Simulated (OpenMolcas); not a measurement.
# A workflow on CH6AlNO (SMILES [CH3][Al]([NH2])[OH]), part 2 of 3

OpenMolcas 26.06.

**5. An energy scan at SC-NEVPT2(2,2)/ANO-RCC-VDZP (DKH2, RICD fitting, pt2 variant SC-NEVPT2) (run 4)**

step4.input

```
* CH6AlNO NEVPT2
>>> EXPORT MOLCAS_PRINT=2
>>> COPY $CurrDir/step2.RasOrb $Project.RasOrb
>>> ForEach K in (1, 2, 3, 4, 5, 6, 7, 8, 9)
&GATEWAY
Coord = $CurrDir/point$K.xyz
Basis = ANO-RCC-VDZP
Group = NoSym
RICD
&SEWARD
&RASSCF
FileOrb = $Project.RasOrb
Spin = 1
Nactel = 2 0 0
Inactive = 19
Ras2 = 2
OrbListing = Nothing
OrbAppear = Compact
&CASPT2
SC-NEVPT2
Frozen = 8
>>> EndDo
```

Run with:

```bash
$ export MOLCAS_MEM=1860
$ pymolcas step4.input > step4.log
```

Log:

```text
--- Start Module: gateway ---

                                              &GATEWAY

                       available to each process: 1.9 GB of memory, 1 thread

++    Symmetry information:
      ---------------------

                    Character Table for C1

                             E
                    a        1  x, y, xy, Rz, z, xz, Ry, yz, Rx, I
--

++    Basis set information:
      ----------------------

      Basis set label: C.ANO-RCC...3S2P1D.

      Electronic valence basis set:
      ------------------
      Associated Effective Charge   6.000000 au
      Associated Actual Charge      6.000000 au
      Nuclear Model: Point charge

      Shell  nPrim  nBasis  Cartesian Spherical Contaminant
         s      14       3        X
         p       9       2        X
         d       4       1                 X

      Basis set label: AL.ANO-RCC...4S3P1D.

      Electronic valence basis set:
      ------------------
      Associated Effective Charge  13.000000 au
      Associated Actual Charge     13.000000 au
      Nuclear Model: Point charge

      Shell  nPrim  nBasis  Cartesian Spherical Contaminant
         s      17       4        X
         p      12       3        X
         d       5       1                 X

      Basis set label: N.ANO-RCC...3S2P1D.

      Electronic valence basis set:
      ------------------
      Associated Effective Charge   7.000000 au
      Associated Actual Charge      7.000000 au
      Nuclear Model: Point charge

      Shell  nPrim  nBasis  Cartesian Spherical Contaminant
         s      14       3        X
         p       9       2        X
         d       4       1                 X

      Basis set label: O.ANO-RCC...3S2P1D.

      Electronic valence basis set:
      ------------------
      Associated Effective Charge   8.000000 au
      Associated Actual Charge      8.000000 au
      Nuclear Model: Point charge

      Shell  nPrim  nBasis  Cartesian Spherical Contaminant
         s      14       3        X
         p       9       2        X
         d       4       1                 X

      Basis set label: H.ANO-RCC...2S1P.

      Electronic valence basis set:
      ------------------
      Associated Effective Charge   1.000000 au
      Associated Actual Charge      1.000000 au
      Nuclear Model: Point charge

      Shell  nPrim  nBasis  Cartesian Spherical Contaminant
         s       8       2        X
         p       4       1        X
--

++    Molecular structure info:
      -------------------------

                    ************************************************
                    **** Cartesian Coordinates / bohr, angstrom ****
                    ************************************************

     Center  Label                x              y              z                     x              y              z
        1      C1              -2.513789       1.926665      -0.045053             -1.330240       1.019547      -0.023841
        2      AL2              0.540764      -0.097610      -0.184893              0.286160      -0.051653      -0.097841
        3      N3               0.800412      -3.010812       1.441595              0.423560      -1.593253       0.762859
[... 6 lines of this table left out ...]
       10      H10              4.593849       0.164117      -2.105232              2.430960       0.086847      -1.114041

                    ***************************************
                    *    InterNuclear Distances / bohr    *
                    ***************************************

               1 C1            2 AL2           3 N3            4 O4            5 H5            6 H6
    1 C1       0.000000
    2 AL2      3.667089        0.000000
    3 N3       6.129660        3.346584        0.000000
    4 O4       5.905430        3.213875        5.685783        0.000000
[... 5 lines of this table left out ...]
   10 H10      7.607196        4.492627        6.086897        1.803767        8.108084        8.194785

               7 H7            8 H8            9 H9           10 H10
    7 H7       0.000000
    8 H8       6.051186        0.000000
    9 H9       8.186740        2.960559        0.000000
   10 H10      9.203191        7.779754        6.048206        0.000000

                    *******************************************
                    *    InterNuclear Distances / angstrom    *
                    *******************************************

               1 C1            2 AL2           3 N3            4 O4            5 H5            6 H6
    1 C1       0.000000
    2 AL2      1.940540        0.000000
    3 N3       3.243676        1.770936        0.000000
    4 O4       3.125019        1.700709        3.008787        0.000000
[... 5 lines of this table left out ...]
   10 H10      4.025555        2.377396        3.221047        0.954513        4.290613        4.336493

               7 H7            8 H8            9 H9           10 H10
    7 H7       0.000000
    8 H8       3.202150        0.000000
    9 H9       4.332236        1.566660        0.000000
   10 H10      4.870119        4.116869        3.200573        0.000000

[... 144 lines left out ...]
                                         RASSCF iterations: Energy and convergence statistics
[... 22 lines left out ...]
      conf/sym  11     Coeff  Weight
[... 24 lines left out ...]
      Final state energy(ies):
[... 88 lines left out ...]
      Spin density orbitals for root   1 are written to the SPDORB.1 file
[... 93 lines left out ...]
      Reference energy:        -413.2993207734
[... 16 lines left out ...]
      Total energy:            -413.8765917945
[... 310 lines left out ...]
      Convergence after 12 iterations
[... 16 lines left out ...]
      Natural orbitals and occupation numbers for root  1
[... 23 lines left out ...]
::    RASSCF root number  1 Total energy:   -413.31148795
[... 97 lines left out ...]
 ###    WARNING: User changed nr of frozen orbitals.                         ###
[... 84 lines left out ...]
      Total energy:            -413.8893698132
[... 15 lines left out ...]
      Reference weight:           0.84070
[... 316 lines left out ...]
      Note: transformation to natural orbitals
[... 12 lines left out ...]
      *                                                    Final results                                                     *
[... 20 lines left out ...]
      Von Neumann Entropy (Root   1) =  0.09418
[... 142 lines left out ...]
      Imaginary shift                            0.00
[... 40 lines left out ...]
      Reference weight:           0.83961
[... 27 lines left out ...]
::    SC-NEVPT2 Root  1     Total energy:   -413.88365230
[... 305 lines left out ...]
      printout of CI-coefficients larger than  0.05 for root  1
[... 12 lines left out ...]
++    Final optimization conditions:
[... 46 lines left out ...]
      Dipole Moment (debye):
[... 131 lines left out ...]
 Compute H0 matrices for state    1
[... 29 lines left out ...]
  FINAL SC-NEVPT2 RESULT:
[... 236 lines left out ...]
      Nuclear repulsion energy =  156.06002782
[... 90 lines left out ...]
      energy=    -413.241693
[... 15 lines left out ...]
      RASSCF energy for state  1                   -413.24169309
[... 97 lines left out ...]
      Natural orbitals for root   1 are written to the RASORB.1 file
[... 92 lines left out ...]
  FINAL PC-NEVPT2 RESULT:
[... 15 lines left out ...]
      Reference energy:        -413.2416930859
[... 302 lines left out ...]
                                         RASSCF iterations: Energy and convergence statistics
[... 22 lines left out ...]
      conf/sym  11     Coeff  Weight
[... 24 lines left out ...]
      Final state energy(ies):
[... 88 lines left out ...]
      Spin density orbitals for root   1 are written to the SPDORB.1 file
[... 93 lines left out ...]
      Reference energy:        -413.1977950090
[... 16 lines left out ...]
      Total energy:            -413.7687272048
[... 310 lines left out ...]
      Convergence after 11 iterations
[... 16 lines left out ...]
      Natural orbitals and occupation numbers for root  1
[... 23 lines left out ...]
::    RASSCF root number  1 Total energy:   -413.16231247
[... 97 lines left out ...]
 ###    WARNING: User changed nr of frozen orbitals.                         ###
[... 84 lines left out ...]
      Total energy:            -413.7272342908
[... 15 lines left out ...]
      Reference weight:           0.84050
[... 315 lines left out ...]
      Note: transformation to natural orbitals
[... 12 lines left out ...]
      *                                                    Final results                                                     *
[... 20 lines left out ...]
      Von Neumann Entropy (Root   1) =  0.85501
[... 142 lines left out ...]
      Imaginary shift                            0.00
[... 40 lines left out ...]
      Reference weight:           0.84242
[... 27 lines left out ...]
::    SC-NEVPT2 Root  1     Total energy:   -413.69885833
[... 304 lines left out ...]
      printout of CI-coefficients larger than  0.05 for root  1
[... 12 lines left out ...]
++    Final optimization conditions:
[... 46 lines left out ...]
      Dipole Moment (debye):
[... 11 lines left out ...]
      LoProp population analysis for root number:  1
      -----------------------------------------------

++    LoProp analysis:
      ----------------

++    Static properties:
      ------------------

      LoProp Charges per center

                   C1       AL2      N3       O4       H5       H6       H7       H8       H9       H10
      Nuclear      6.0000  13.0000   7.0000   8.0000   1.0000   1.0000   1.0000   1.0000   1.0000   1.0000
      Electronic  -6.6228 -11.8357  -7.5989  -8.8390  -0.8859  -0.8859  -0.8875  -1.0020  -0.7822  -0.6600

      Total       -0.6228   1.1643  -0.5989  -0.8390   0.1141   0.1141   0.1125  -0.0020   0.2178   0.3400
--

      Natural Bond Order analysis for root number:  1

++    Natural Bond Order analysis
      ---------------------------
      Based on LoProp computed density
      -------------------------------------------------------------------------------------
      Atom A       Atom B       Bond Order
        C1           AL2            0.802
      -------------------------------------------------------------------------------------
      NBO located      1.605 electrons involved in    1 bonds.
      NBO located      0.986 non-bonded electrons on atom C1
      NBO located      0.951 non-bonded electrons on atom AL2
      NBO located      1.000 non-bonded electrons on atom AL2
      NBO located      0.998 non-bonded electrons on atom AL2
      NBO located      0.998 non-bonded electrons on atom AL2
      NBO located      0.997 non-bonded electrons on atom AL2
      NBO located      1.002 non-bonded electrons on atom N3
      NBO located      0.981 non-bonded electrons on atom N3
      NBO located      0.999 non-bonded electrons on atom O4
      NBO located      0.953 non-bonded electrons on atom O4
      The remaining   11.313 electrons are to be considered as diffuse
--

--

      Average orbitals are written to the RASORB file
      Natural orbitals for root   1 are written to the RASORB.1 file
      Spin density orbitals for root   1 are written to the SPDORB.1 file

--- Stop Module: rasscf /rc=_RC_ALL_IS_WELL_ ---
--- Module rasscf spent 5 seconds ---

--- Start Module: caspt2 ---

                                              &CASPT2

                       available to each process: 1.9 GB of memory, 1 thread

 ###############################################################################
 ###    WARNING: User changed nr of frozen orbitals.                         ###
 ###############################################################################

++    Wave function specifications:
      -----------------------------

      Number of closed shell electrons          22
      Number of electrons in active shells       2
      Max number of holes in RAS1 space          0
      Max number of electrons in RAS3 space      0
      Number of inactive orbitals               11
      Number of active orbitals                  2
      Number of secondary orbitals              69
      Spin quantum number                      0.0
      State symmetry                             1
      Number of CSFs                             3
      Number of CASSCF root(s) available         1
      NEVPT2 state passed to geometry opt.       1
      A file JOBMIX will be created
      This is a CASSCF or RASSCF reference function
--

++    Orbital specifications:
      -----------------------

      Symmetry species                           1
                                                 a
      Frozen orbitals                            8
      Inactive orbitals                         11
      Active orbitals                            2
      Secondary orbitals                        69
      Deleted orbitals                           0
      Number of basis functions                 90
--

++    NEVPT2 specifications:
      ----------------------

      Type of calculation                        SS-NEVPT2
      Internal contraction for energies          partially and strongly contracted
                                                 (PC-NEVPT2 and SC-NEVPT2)
      Denominator threshold for SC-NEVPT2        1.00E-09
      Fock operator                              state-specific
      0th-order Hamiltonian                      DYALL
      IPEA shift                                 0.00
      Real shift                                 0.00
      Imaginary shift                            0.00
      The input orbitals will be transformed to quasi-canonical
--

--------------------------------------------------------------------------------
 Estimated memory requirements:
  POLY3 :                   250070
  RHS:                      595676
  SIGMA :                   568780
  PRPCTL:                        0
 Available workspace:    232484812

++ NEVPT2 computation for group   1

********************************************************************************
 Multi-State initialization phase begins for group   1
--------------------------------------------------------------------------------
********************************************************************************
 Compute H0 matrices for state    1
--------------------------------------------------------------------------------
--------------------------------------------------------------------------------
 H0 matrices have been computed.

********************************************************************************
  NEVPT2 EQUATION SOLUTION
--------------------------------------------------------------------------------

  Total nr of NEVPT2 parameters:
   Before reduction:      426416
   After  reduction:      415537

 Variance of |WF0>:       1.9822412789
-----------------------------------------------------------------------------------------------------------------------------

  FINAL PC-NEVPT2 RESULT:

      Reference energy:        -413.1378056568
      E2 (Non-variational):      -0.5542263844
      E2 (Variational):          -0.5542263844
      Total energy:            -413.6920320412
      Residual norm:              0.0000000000
      Reference weight:           0.84538

      Contributions to the PC-NEVPT2 correlation energy
      Active & Virtual Only:         -0.0000791193
      One Inactive Excited:          -0.0472887649
      Two Inactive Excited:          -0.5068585001

  FINAL SC-NEVPT2 RESULT:

      Reference energy:        -413.1378056568
      E2 (Non-variational):      -0.5542263710
      E2 (Variational):          -0.5542263710
      Total energy:            -413.6920320278
      Residual norm:              0.0000000000
      Reference weight:           0.84538

      Contributions to the SC-NEVPT2 correlation energy
      Active & Virtual only:         -0.0000791672
      One Inactive Excited:          -0.0472886951
      Two Inactive Excited:          -0.5068585087

   (Skip denominator check etc. with SC-NEVPT2 wavefunction)

   (Skipping property calculation,
    use PROP keyword to activate)
--

  Total SC-NEVPT2 energies:
::    SC-NEVPT2 Root  1     Total energy:   -413.69203203

  A NEW JOBIPH FILE NAMED 'JOBMIX' IS PREPARED.
********************************************************************************
--- Stop Module: caspt2 /rc=_RC_ALL_IS_WELL_ ---

>>> END FOREACH

.##################.
.# Happy landing! #.
.##################.

    Timing: Wall=54.28 User=48.32 System=5.56
```

Run time: 55 s. Hardware: 1 thread of Intel Xeon 6975P-C (Granite Rapids), shared host; peak memory 0.083 GiB.

The scan, from its lowest point:

```tsv
H8–N3 (Å)	energy (kJ/mol)
0.906	33.4
1.007	0.0
1.108	14.8
1.259	79.2
1.460	189.0
1.712	316.6
2.014	425.8
2.417	500.0
3.021	517.9
```

(Continued in part 3 of 3.)
